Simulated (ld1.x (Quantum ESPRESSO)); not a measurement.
# An ultrasoft potential for bromine, from input to tests

Task: generate the file, and judge it by its errors in other configurations, its logarithmic derivatives, its ghosts and its cutoff.

The numbers are computed with ld1.x (Quantum ESPRESSO) 7.5 (LDA (PW92), scalar-relativistic, spin-unpolarised reference atom).

### 1 The atom and the settings

The settings as typed:

```json
{"element": "bromine (Br, Z = 35)", "type": "ultrasoft", "frozen core": "[Ar]", "valence charge": "17", "reference configuration": "3d10 4s2 4p5", "partial waves": "4s (bound): rcut 1.05, rcutus 1.30 bohr; 4s channel at -0.65 Ry: rcut 1.05, rcutus 1.30 bohr; 4p (bound): rcut 1.65, rcutus 2.00 bohr; 4p channel at -0.25 Ry: rcut 1.65, rcutus 2.00 bohr; 3d (bound): rcut 0.60, rcutus 0.75 bohr; 3d channel at -4.2 Ry: rcut 0.60, rcutus 0.75 bohr", "local potential": "all-electron potential smoothed inside 1.25 bohr (lloc = -2)", "core correction": "Bessel-smoothed model core inside 0.50 bohr", "augmentation charge": "PSQ, radius 0.60 bohr"}
```

The outer shells as boxes (Hund's rule for the drawing; the calculation is spin-unpolarised):

```
[Ar] core
3d [↑↓][↑↓][↑↓][↑↓][↑↓]
4s [↑↓]
4p [↑↓][↑↓][↑ ]
```

An earlier all-electron run gives the scale for the radii.

All-electron outer shells of the reference configuration (LDA (PW92), scalar-relativistic, ld1.x):

```
shell  level (eV)  outermost node (bohr)  outermost maximum (bohr)
   3s     -237.19                   0.23                      0.48
   3p     -173.21                   0.21                      0.48
   3d      -67.00                      –                      0.43
   4s      -20.32                   0.67                      1.41
   4p       -8.00                   0.70                      1.66
```

### 2 Generating the potential

Input file Br.in:

```
 &input
   title='Br', zed=35., rel=1, dft='PW', iswitch=3,
   config='[Ar] 3d10 4s2 4p5',
   nld=3, rlderiv=2.20, eminld=-7.0, emaxld=5.0, deld=0.02
 /
 &inputp
   pseudotype=3, tm=.true., lloc=-2, rcloc=1.25,
   nlcc=.true., new_core_ps=.true., rcore=0.50,
   which_augfun='PSQ', rmatch_augfun=0.60,
   file_pseudopw='Br.UPF', file_wfcaegen='ae.wfc', file_wfcncgen='nc.wfc', file_beta='beta', file_chi='chi', file_wfcusgen='us.wfc'
 /
6
4S  1  0   2.00   0.00  1.05  1.30  0.0
4S  1  0   0.00  -0.65  1.05  1.30  0.0
4P  2  1   5.00   0.00  1.65  2.00  0.0
4P  2  1   0.00  -0.25  1.65  2.00  0.0
3D  3  2  10.00   0.00  0.60  0.75  0.0
3D  3  2   0.00  -4.20  0.60  0.75  0.0
 &test
   configts(1)='3d10 4s2 4p5'
 /
```

On the command line:

```sh
$ ld1.x < Br.in > Br.out
```

The output, Br.out (without the banner and most projector matrices):

```text
     Program LD1 v.7.5
     --------------------------- All-electron run ----------------------------

     Br
     scalar relativistic calculation

     atomic number is 35.00
     dft =PW   lsd =0 sic =0 latt =0  beta=0.20 tr2=1.0E-14
     Exchange-correlation= PW
                           (   1   4   0   0   0   0   0)
     mesh =1213 r(mesh) =  98.95369 a.u. xmin = -7.00 dx = 0.01250
     1 Ry =  13.60569312 eV, c = 137.03599908

     n l     nl                  e(Ry)          e(Ha)          e(eV)
     1 0     1S 1( 2.00)      -977.2323      -488.6162    -13295.9230
     2 0     2S 1( 2.00)      -127.1924       -63.5962     -1730.5412
     2 1     2P 1( 6.00)      -112.2948       -56.1474     -1527.8491
     3 0     3S 1( 2.00)       -17.4334        -8.7167      -237.1933
     3 1     3P 1( 6.00)       -12.7305        -6.3652      -173.2070
     3 2     3D 1(10.00)        -4.9243        -2.4621       -66.9981
     4 0     4S 1( 2.00)        -1.4935        -0.7467       -20.3201
     4 1     4P 1( 5.00)        -0.5882        -0.2941        -8.0025

     final scf error:  6.0E-15 reached in  28 iterations

     Etot =   -5206.230783 Ry,   -2603.115391 Ha,  -70834.378358 eV

     Ekin =    5317.037020 Ry,    2658.518510 Ha,   72341.974020 eV
     Encl =  -12560.636766 Ry,   -6280.318383 Ha, -170896.169273 eV
     Eh   =    2214.854159 Ry,    1107.427080 Ha,   30134.626002 eV
     Exc  =    -177.485196 Ry,     -88.742598 Ha,   -2414.809107 eV

     normalization and overlap integrals

     s(1S/1S) =  1.000000  <r> =   0.0428  <r2> =    0.0025  r(max) =   0.0279
     s(2S/2S) =  1.000000  <r> =   0.1898  <r2> =    0.0425  r(max) =   0.1604
     s(2P/2P) =  1.000000  <r> =   0.1656  <r2> =    0.0336  r(max) =   0.1280
     s(3S/3S) =  1.000000  <r> =   0.5526  <r2> =    0.3514  r(max) =   0.4817
     s(3P/3P) =  1.000000  <r> =   0.5649  <r2> =    0.3742  r(max) =   0.4817
     s(3D/3D) =  1.000000  <r> =   0.5909  <r2> =    0.4336  r(max) =   0.4305
     s(4S/4S) =  1.000000  <r> =   1.6697  <r2> =    3.2053  r(max) =   1.4115
     s(4P/4P) =  1.000000  <r> =   2.1027  <r2> =    5.2238  r(max) =   1.6606

     ------------------------ End of All-electron run ------------------------

     --------------------- Generating US pseudopotential ---------------------

      Generating local potential from pseudized AE potential:
      Matching radius rcloc =   1.2500
      Enforcing V''(0)=0 (lloc=-2)

      Local pseudo, rcloc= 1.246 Estimated cut-off energy=    20.11 Ry

      Computing core charge for nlcc:

       r > 0.50 : true rho core
      Core charge pseudized with two Bessel functions
      Integrated core pseudo-charge :   9.37
      Wfc-us  4S rcutus= 1.310  Estimated cut-off energy=    25.08 Ry
      Wfc-us  4S rcutus= 1.310  Estimated cut-off energy=    26.15 Ry
      Wfc-us  4P rcutus= 2.003  Estimated cut-off energy=    19.27 Ry
      Wfc-us  4P rcutus= 2.003  Estimated cut-off energy=    20.07 Ry
      Wfc-us  3D rcutus= 0.756  Estimated cut-off energy=   203.27 Ry
      Wfc-us  3D rcutus= 0.756  Estimated cut-off energy=   207.15 Ry

     Q pseudized with Bessel functions
     Expected ecutrho=    1154.3776 due to l1=  2   l2=  2

     ------------------- End of pseudopotential generation -------------------

     [... the all-electron block is printed once more ...]


     Computing logarithmic derivative in   2.19992
     Computing logarithmic derivative in   2.19992
     Computing the partial wave expansion
     R is outside the sphere for l=    0 j= 0.00
     R is outside the sphere for l=    0 j= 0.00
     R is outside the sphere for l=    1 j= 0.00
     R is outside the sphere for l=    1 j= 0.00
     R is outside the sphere for l=    2 j= 0.00
     R is outside the sphere for l=    2 j= 0.00

     ---------------------- Testing the pseudopotential ----------------------

     Br
     scalar relativistic calculation

     atomic number is 35.00   valence charge is 17.00
     dft =PW   lsd =0 sic =0 latt =0  beta=0.20 tr2=1.0E-14
     mesh =1213 r(mesh) =  98.95369 xmin = -7.00 dx = 0.01250

     n l     nl             e AE (Ry)        e PS (Ry)    De AE-PS (Ry)
     3 2     3D   1(10.00)       -4.92427       -4.92427        0.00000
     1 0     4S   1( 2.00)       -1.49350       -1.49351        0.00001
     2 1     4P   1( 5.00)       -0.58817       -0.58817        0.00000

     eps = 6.8E-15  iter =  5

     Etot =   -5206.230783 Ry,   -2603.115391 Ha,  -70834.378358 eV
     Etotps =  -336.953978 Ry,    -168.476989 Ha,   -4584.492417 eV

     Ekin =     203.426729 Ry,     101.713365 Ha,    2767.761652 eV
     Encl =    -605.472124 Ry,    -302.736062 Ha,   -8237.867911 eV
     Ehrt =     262.625156 Ry,     131.312578 Ha,    3573.197273 eV
     Ecxc =     -67.864586 Ry,     -33.932293 Ha,    -923.344733 eV
     (Ecc =     -24.642706 Ry,     -12.321353 Ha,    -335.281096 eV)
     Epseu=    -129.669153 Ry,     -64.834576 Ha,   -1764.238698 eV

     ---------------------- End of pseudopotential test ----------------------
```

It took 2.7 s on 1 thread of Intel Xeon Platinum 8488C, shared host. This counts the later configuration tests of the new file too.

Partial waves on a coarse radial grid (AE all-electron, PS pseudo):

```csv
r (bohr),3d AE,3d PS
0.100,0.2433,0.0327
0.200,0.7738,0.2236
0.300,1.1479,0.5798
0.400,1.2882,0.9484
0.500,1.2656,1.1539
0.600,1.1579,1.1465
0.700,1.0164,1.0168
0.800,0.8691,0.8691
0.900,0.7304,0.7304
1.000,0.6064,0.6064
1.100,0.4990,0.4990
1.200,0.4080,0.4080
1.300,0.3320,0.3320
1.400,0.2692,0.2692
1.500,0.2175,0.2175
1.600,0.1754,0.1754
1.700,0.1412,0.1412
1.800,0.1135,0.1135
1.900,0.0911,0.0911
2.000,0.0730,0.0730
2.100,0.0585,0.0585
2.200,0.0469,0.0469
2.300,0.0375,0.0375
2.400,0.0301,0.0301
2.500,0.0240,0.0240
2.600,0.0192,0.0192
```

### 3 Configuration tests

Input file Br.test.in:

```
 &input
   title='Br', zed=35., rel=1, dft='PW', iswitch=2,
   config='[Ar] 3d10 4s2 4p5'
 /
 &test
   file_pseudo='Br.UPF', nconf=10,
   configts(1)='3d10 4s2 4p5',
   configts(2)='3d10 4s2 4p4',
   configts(3)='3d10 4s2 4p3',
   configts(4)='3d10 4s2 4p2',
   configts(5)='3d10 4s1 4p5',
   configts(6)='3d10 4s2 4p1',
   configts(7)='3d10 4s1 4p6',
   configts(8)='3d10 4s2 4p5.3',
   configts(9)='3d10 4s2 4p5', lsdts(9)=1,
   configts(10)='3d10 4s2 4p4', lsdts(10)=1
 /
```

On the command line:

```sh
$ ld1.x < Br.test.in > Br.test.out
```

Br.test.out, the pseudopotential blocks, each with the warnings that came before it:

```text
     ---------------------- Testing the pseudopotential ----------------------

     Br
     scalar relativistic calculation

     atomic number is 35.00   valence charge is 17.00
     dft =PW   lsd =0 sic =0 latt =0  beta=0.20 tr2=1.0E-14
     mesh =1213 r(mesh) =  98.95369 xmin = -7.00 dx = 0.01250

     n l     nl             e AE (Ry)        e PS (Ry)    De AE-PS (Ry)
     3 2     3D   1(10.00)       -4.92427       -4.92427        0.00000
     1 0     4S   1( 2.00)       -1.49350       -1.49351        0.00001
     2 1     4P   1( 5.00)       -0.58817       -0.58817        0.00000

     eps = 6.9E-15  iter =  5

     Etot =   -5206.230783 Ry,   -2603.115391 Ha,  -70834.378358 eV
     Etotps =  -336.953978 Ry,    -168.476989 Ha,   -4584.492417 eV

     Ekin =     203.426729 Ry,     101.713365 Ha,    2767.761652 eV
     Encl =    -605.472124 Ry,    -302.736062 Ha,   -8237.867911 eV
     Ehrt =     262.625156 Ry,     131.312578 Ha,    3573.197273 eV
     Ecxc =     -67.864586 Ry,     -33.932293 Ha,    -923.344733 eV
     (Ecc =     -24.642706 Ry,     -12.321353 Ha,    -335.281096 eV)
     Epseu=    -129.669153 Ry,     -64.834576 Ha,   -1764.238698 eV

     ---------------------- End of pseudopotential test ----------------------

     ---------------------- Testing the pseudopotential ----------------------

     Br
     [...]
     n l     nl             e AE (Ry)        e PS (Ry)    De AE-PS (Ry)
     3 2     3D   1(10.00)       -5.74761       -5.74805        0.00044
     1 0     4S   1( 2.00)       -2.24845       -2.24847        0.00002
     2 1     4P   1( 4.00)       -1.29595       -1.29593       -0.00002

     eps = 4.1E-15  iter =  9

     Etot =   -5205.297027 Ry,   -2602.648514 Ha,  -70821.673965 eV
     Etotps =  -336.020062 Ry,    -168.010031 Ha,   -4571.785842 eV
     dEtot_ae =       0.933756 Ry
     dEtot_ps =       0.933916 Ry,   Delta E=      -0.000160 Ry

     [...]
     ---------------------- End of pseudopotential test ----------------------

     Warning: n=3, l=2 expected 0 nodes, found 1
     ---------------------- Testing the pseudopotential ----------------------

     Br
     [...]
     n l     nl             e AE (Ry)        e PS (Ry)    De AE-PS (Ry)
     3 2     3D   1(10.00)       -6.69413       -6.69579        0.00165
     1 0     4S   1( 2.00)       -3.09203       -3.09212        0.00009
     2 1     4P   1( 3.00)       -2.08953       -2.08952       -0.00001

     eps = 3.0E-15  iter = 10

     Etot =   -5203.610901 Ry,   -2601.805451 Ha,  -70798.733053 eV
     Etotps =  -334.333662 Ry,    -167.166831 Ha,   -4548.841209 eV
     dEtot_ae =       2.619882 Ry
     dEtot_ps =       2.620316 Ry,   Delta E=      -0.000434 Ry

     [...]
     ---------------------- End of pseudopotential test ----------------------

     ---------------------- Testing the pseudopotential ----------------------

     Br
     [...]
     n l     nl             e AE (Ry)        e PS (Ry)    De AE-PS (Ry)
     3 2     3D   1(10.00)       -7.74412       -7.74842        0.00430
     1 0     4S   1( 2.00)       -4.00557       -4.00596        0.00039
     2 1     4P   1( 2.00)       -2.95190       -2.95207        0.00017

     eps = 8.5E-16  iter =  9

     Etot =   -5201.095810 Ry,   -2600.547905 Ha,  -70764.513492 eV
     Etotps =  -331.818082 Ry,    -165.909041 Ha,   -4514.614998 eV
     dEtot_ae =       5.134973 Ry
     dEtot_ps =       5.135896 Ry,   Delta E=      -0.000923 Ry

     [...]
     ---------------------- End of pseudopotential test ----------------------

     ---------------------- Testing the pseudopotential ----------------------

     Br
     [...]
     n l     nl             e AE (Ry)        e PS (Ry)    De AE-PS (Ry)
     3 2     3D   1(10.00)       -5.86087       -5.86250        0.00163
     1 0     4S   1( 1.00)       -2.30894       -2.30923        0.00029
     2 1     4P   1( 5.00)       -1.34374       -1.34377        0.00002

     eps = 8.2E-15  iter =  9

     Etot =   -5204.338164 Ry,   -2602.169082 Ha,  -70808.627970 eV
     Etotps =  -335.061002 Ry,    -167.530501 Ha,   -4558.737168 eV
     dEtot_ae =       1.892619 Ry
     dEtot_ps =       1.892976 Ry,   Delta E=      -0.000357 Ry

     [...]
     ---------------------- End of pseudopotential test ----------------------

     ---------------------- Testing the pseudopotential ----------------------

     Br
     [...]
     n l     nl             e AE (Ry)        e PS (Ry)    De AE-PS (Ry)
     3 2     3D   1(10.00)       -8.88513       -8.89477        0.00964  !
     1 0     4S   1( 2.00)       -4.97646       -4.97770        0.00124
     2 1     4P   1( 1.00)       -3.87093       -3.87183        0.00090

     eps = 3.3E-17  iter =  9

     Etot =   -5197.689221 Ry,   -2598.844611 Ha,  -70718.164495 eV
     Etotps =  -328.410450 Ry,    -164.205225 Ha,   -4468.251804 eV
     dEtot_ae =       8.541561 Ry
     dEtot_ps =       8.543527 Ry,   Delta E=      -0.001966 Ry

     [...]
     ---------------------- End of pseudopotential test ----------------------

     ---------------------- Testing the pseudopotential ----------------------

     Br
     [...]
     n l     nl             e AE (Ry)        e PS (Ry)    De AE-PS (Ry)
     3 2     3D   1(10.00)       -5.03623       -5.03740        0.00117
     1 0     4S   1( 1.00)       -1.55205       -1.55230        0.00025
     2 1     4P   1( 6.00)       -0.63158       -0.63159        0.00001

     eps = 3.2E-15  iter =  9

     Etot =   -5205.317840 Ry,   -2602.658920 Ha,  -70821.957134 eV
     Etotps =  -336.040863 Ry,    -168.020432 Ha,   -4572.068864 eV
     dEtot_ae =       0.912943 Ry
     dEtot_ps =       0.913114 Ry,   Delta E=      -0.000171 Ry

     [...]
     ---------------------- End of pseudopotential test ----------------------

     ---------------------- Testing the pseudopotential ----------------------

     Br
     [...]
     n l     nl             e AE (Ry)        e PS (Ry)    De AE-PS (Ry)
     3 2     3D   1(10.00)       -4.70623       -4.70619       -0.00004
     1 0     4S   1( 2.00)       -1.28899       -1.28901        0.00002
     2 1     4P   1( 5.30)       -0.39674       -0.39675        0.00001

     eps = 2.3E-15  iter = 11

     Etot =   -5206.378215 Ry,   -2603.189107 Ha,  -70836.384274 eV
     Etotps =  -337.101437 Ry,    -168.550719 Ha,   -4586.498707 eV
     dEtot_ae =      -0.147432 Ry
     dEtot_ps =      -0.147460 Ry,   Delta E=       0.000027 Ry

     [...]
     ---------------------- End of pseudopotential test ----------------------

     ---------------------- Testing the pseudopotential ----------------------

     Br
     [...]
     n l     nl             e AE (Ry)        e PS (Ry)    De AE-PS (Ry)
     3 2     3D   1( 5.00)       -4.92703       -4.92742        0.00038
     1 0     4S   1( 1.00)       -1.51702       -1.51713        0.00011
     2 1     4P   1( 3.00)       -0.61002       -0.61005        0.00003
     3 2     3D   2( 5.00)       -4.91781       -4.91761       -0.00020
     1 0     4S   2( 1.00)       -1.46582       -1.46574       -0.00008
     2 1     4P   2( 2.00)       -0.56269       -0.56267       -0.00002

     eps = 7.5E-15  iter =  8

     Etot =   -5206.242598 Ry,   -2603.121299 Ha,  -70834.539110 eV
     Etotps =  -336.965808 Ry,    -168.482904 Ha,   -4584.653379 eV
     dEtot_ae =      -0.011815 Ry
     dEtot_ps =      -0.011830 Ry,   Delta E=       0.000015 Ry

     [...]
     ---------------------- End of pseudopotential test ----------------------

     ---------------------- Testing the pseudopotential ----------------------

     Br
     [...]
     n l     nl             e AE (Ry)        e PS (Ry)    De AE-PS (Ry)
     3 2     3D   1( 5.00)       -5.75076       -5.75238        0.00162
     1 0     4S   1( 1.00)       -2.29768       -2.29792        0.00024
     2 1     4P   1( 3.00)       -1.34317       -1.34321        0.00004
     3 2     3D   2( 5.00)       -5.72995       -5.73019        0.00025
     1 0     4S   2( 1.00)       -2.18086       -2.18071       -0.00014
     2 1     4P   2( 1.00)       -1.23159       -1.23155       -0.00004

     eps = 8.4E-15  iter = 13

     Etot =   -5205.352399 Ry,   -2602.676200 Ha,  -70822.427344 eV
     Etotps =  -336.075484 Ry,    -168.037742 Ha,   -4572.539907 eV
     dEtot_ae =       0.878383 Ry
     dEtot_ps =       0.878493 Ry,   Delta E=      -0.000110 Ry

     [...]
     ---------------------- End of pseudopotential test ----------------------
```

Excitation and ionisation energies from 3d10 4s2 4p5, with the error of the potential. Spin-polarised rows fill open shells by Hund's rule and count from the unpolarised reference. A star marks tests that logged a warning.

```csv
valence configuration,charge,ΔE all-electron (eV),error AE − PS (meV)
3d10 4s2 4p4,+1,12.704,-2.2
3d10 4s2 4p3 *,+2,35.645,-5.9
3d10 4s2 4p2,+3,69.865,-13
3d10 4s1 4p5,+1,25.750,-4.9
3d10 4s2 4p1,+4,116.214,-27
3d10 4s1 4p6,0,12.421,-2.3
3d10 4s2 4p5.3,-0.3,-2.006,+0.4
3d10 4s2 4p5 (spin-polarised),0,-0.161,+0.2
3d10 4s2 4p4 (spin-polarised),+1,11.951,-1.5
```

### 4 Scattering by logarithmic derivatives

Taken from the files of the generation run. The phase is arctan(r·u′/u) with u = r·R, unwrapped, with energies in Ry. A pole is an energy at which the radial function vanishes at the test radius. The pseudo phase is shifted by a multiple of π to meet the all-electron one at the reference energy. Levels narrower than the energy grid can be missing from the poles. The last column is the largest difference on the grid between −1 and +1 Ry.

| channel | radius (bohr) | reference (Ry) | poles AE | poles PS | window around the reference with phases within 0.05 rad (Ry) | largest difference near zero (rad) |
| --- | --- | --- | --- | --- | --- | --- |
| s | 2.20 | -1.49 | -0.37 | -0.37, 1.94 | below 1.8 | 0.001 |
| p | 2.20 | -0.59 | 1.13 | 1.12 | below 4.5 | 0.000 |
| d | 2.20 | -4.92 | -4.91, 3.70 | -4.91, 3.71 | the whole range | 0.001 |

Phases (rad) along the scan:

```csv
E (Ry),s AE,s PS,p AE,p PS
-7.00,1.375,1.375,1.385,1.384
-6.48,1.363,1.363,1.376,1.375
-5.96,1.350,1.350,1.365,1.365
-5.44,1.334,1.334,1.353,1.353
-4.92,1.313,1.313,1.338,1.337
-4.40,1.285,1.285,1.319,1.319
-3.88,1.245,1.245,1.295,1.295
-3.36,1.180,1.180,1.262,1.262
-2.84,1.055,1.055,1.215,1.215
-2.32,0.717,0.717,1.139,1.139
-1.80,-0.459,-0.459,0.996,0.995
-1.28,-1.261,-1.261,0.636,0.636
-0.76,-1.488,-1.488,-0.362,-0.362
-0.24,-1.592,-1.592,-1.136,-1.136
0.28,-1.659,-1.659,-1.399,-1.400
0.80,-1.712,-1.713,-1.521,-1.521
1.32,-1.764,-1.768,-1.595,-1.596
1.84,-1.823,-1.883,-1.651,-1.652
2.36,-1.898,-5.016,-1.701,-1.702
2.88,-2.011,-5.127,-1.751,-1.755
3.40,-2.210,-5.306,-1.811,-1.818
3.92,-2.623,-5.663,-1.891,-1.907
4.44,-3.377,-6.358,-2.015,-2.059
4.96,-3.982,-7.026,-2.249,-2.390
```

### 5 Plane-wave convergence, by spherical Bessel functions

This step uses the generator's waves and projectors in a separate script. Basis: spherical Bessel functions vanishing at 20 bohr, q² up to the cutoff; potential fixed at the reference.

All-electron valence levels (Ry): 4s -1.4935, 4p -0.5882, 3d -4.9243. The lowest levels of each channel (Ry) by cutoff; the last column sums, over occupied levels, occupation times the distance from the level at 400 Ry. A positive value at high cutoff is not a bound level.

```csv
cutoff (Ry),s #1,p #1,d #1,f #1,Σ f·Δε (mRy)
8,-1.4078,-0.5524,0.0709,0.1183,50300.2
15,-1.4665,-0.5870,0.0674,0.1183,49975.8
25,-1.4919,-0.5881,-0.0065,0.1183,49179.6
40,-1.4930,-0.5882,-0.5372,0.1183,43871.1
55,-1.4934,-0.5882,-1.5032,0.1183,34210.1
90,-1.4935,-0.5882,-3.8150,0.1183,11091.0
120,-1.4935,-0.5882,-4.6396,0.1183,2845.4
180,-1.4935,-0.5882,-4.9187,0.1183,54.8
260,-1.4935,-0.5882,-4.9224,0.1183,17.1
300,-1.4935,-0.5882,-4.9238,0.1183,3.4
400,-1.4935,-0.5882,-4.9241,0.1183,0.0
```

The sum stays within 10 mRy from 300 Ry and within 1 mRy only somewhere over 300 Ry. The sum leaves out empty levels, which can need more. Ghost test: no level below the all-electron spectrum of its channel (s, p, d, f tested).

### 6 Summary of results

| quantity | value |
| --- | --- |
| cutoffs for 10 and 1 mRy, occupied levels | 300 Ry and over 300 Ry |
| bound ghosts | none found |
| largest test error (AE − PS), unpolarised tests | -27 meV, for 3d10 4s2 4p1 |
| largest phase difference near zero energy, channels read | 0.001 rad |
| lowest eigenvalue of the overlap (Bessel basis) | 0.521 (s) |
| density cutoff estimated by the generator | 1154 Ry |

**Reading.** By total energies transferability is fair: the largest error is 27 meV on 116.2 eV, for 3d10 4s2 4p1. That test lies far up in energy; among those under 40 eV, nearer to bonding, the largest error is 5.9 meV. By its cutoff, 300 Ry for the looser tolerance, it is very hard. The tighter tolerance needs over 300 Ry, and converged work needs a cutoff nearer that. The slowest occupied level is 3d: taken alone it needs 300 Ry to come within 1 mRy, against 30 Ry for 4s. It is free of bound ghosts as far as tested. Near zero energy the phases of the channels with partial waves agree within 0.001 rad. The pseudo curves have a pole with no partner nearby in the atom's: s at 1.94 Ry. At positive energy that is a spurious or a displaced resonance.
